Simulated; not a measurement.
# Al3In: the cost of one run

Program: an electronic-structure code. Level of theory: DFT PBE, scalar-relativistic, plane waves, PAW. These are calculated values, not measurements.

## 1. The system as given

The structure is trigonal, space group R-3c (No. 167). Conventional cell: a = 5.925 Å, b = 5.925 Å, c = 14.957 Å, α = 90.00°, β = 90.00°, γ = 120.00°. Al (site symmetry 2) has 2 In at 2.16 Å as nearest neighbours. Around In (site symmetry -3) lie 6 Al at 2.16 Å.

Coordinates:

```xyz
8
Lattice="2.9625 1.7104 4.9856 -2.9625 1.7104 4.9856 0.0000 -3.4208 4.9856" Properties=species:S:1:pos:R:3 pbc="T T T"
Al   -0.4296   -1.7104    6.2320
Al    1.6960    0.4832    6.2320
Al   -1.2665    1.2272    6.2320
Al    0.4296    1.7104    8.7247
Al   -1.6960   -0.4832    8.7247
Al    1.2665   -1.2272    8.7247
In    0.0000    0.0000    7.4783
In    0.0000    0.0000    0.0000
```

This is candidate A: AlF3 type (R-3c, No. 167).

(A quick probe on a coarse mesh, which set the mesh and smearing, is not shown.)

## 3. Rough relaxation on the coarse mesh (candidate A)

The input, input.yaml:

```yaml
crystal:
  lattice:
    - [2.962510412, 1.7104061838, 4.9855608706]
    - [-2.962510412, 1.7104061838, 4.9855608706]
    - [0.0, -3.4208123677, 4.9855608706]
  atoms:
    - { symbol: Al, position: [0.1775, 0.3225, 0.75] }
    - { symbol: Al, position: [0.75, 0.1775, 0.3225] }
    - { symbol: Al, position: [0.3225, 0.75, 0.1775] }
    - { symbol: Al, position: [0.8225, 0.6775, 0.25] }
    - { symbol: Al, position: [0.25, 0.8225, 0.6775] }
    - { symbol: Al, position: [0.6775, 0.25, 0.8225] }
    - { symbol: In, position: [0.5, 0.5, 0.5] }
    - { symbol: In, position: [0.0, 0.0, 0.0] }
basis:
  ecutwfc: 420
kpoints:
  mp_grid: { grid: [6, 6, 6] }
hamiltonian:
  xc: pbe
scf:
  occupations: { method: gaussian, width: 0.1 }
  lower_state_search: "off"
output:
  forces: true
  stress: true
  eigenvalues: true
relax:
  adjacent_minimum: "off"
  f_tol: 0.04
  max_steps: 70
  cell: { stress_tol: 0.4 }
```

The run is started by

```
$ dft run input.yaml --threads 1 --pin off --max-ram 2560MiB --backend cpu --events-out ev --progress --plain --runs-dir out
```

Q: Estimate wall time and peak memory on 1 thread of Intel Xeon Platinum 8259CL at 2.50GHz (Skylake/Cascade Lake), shared host.

About 4.2 min, with a peak of 0.54 GiB.
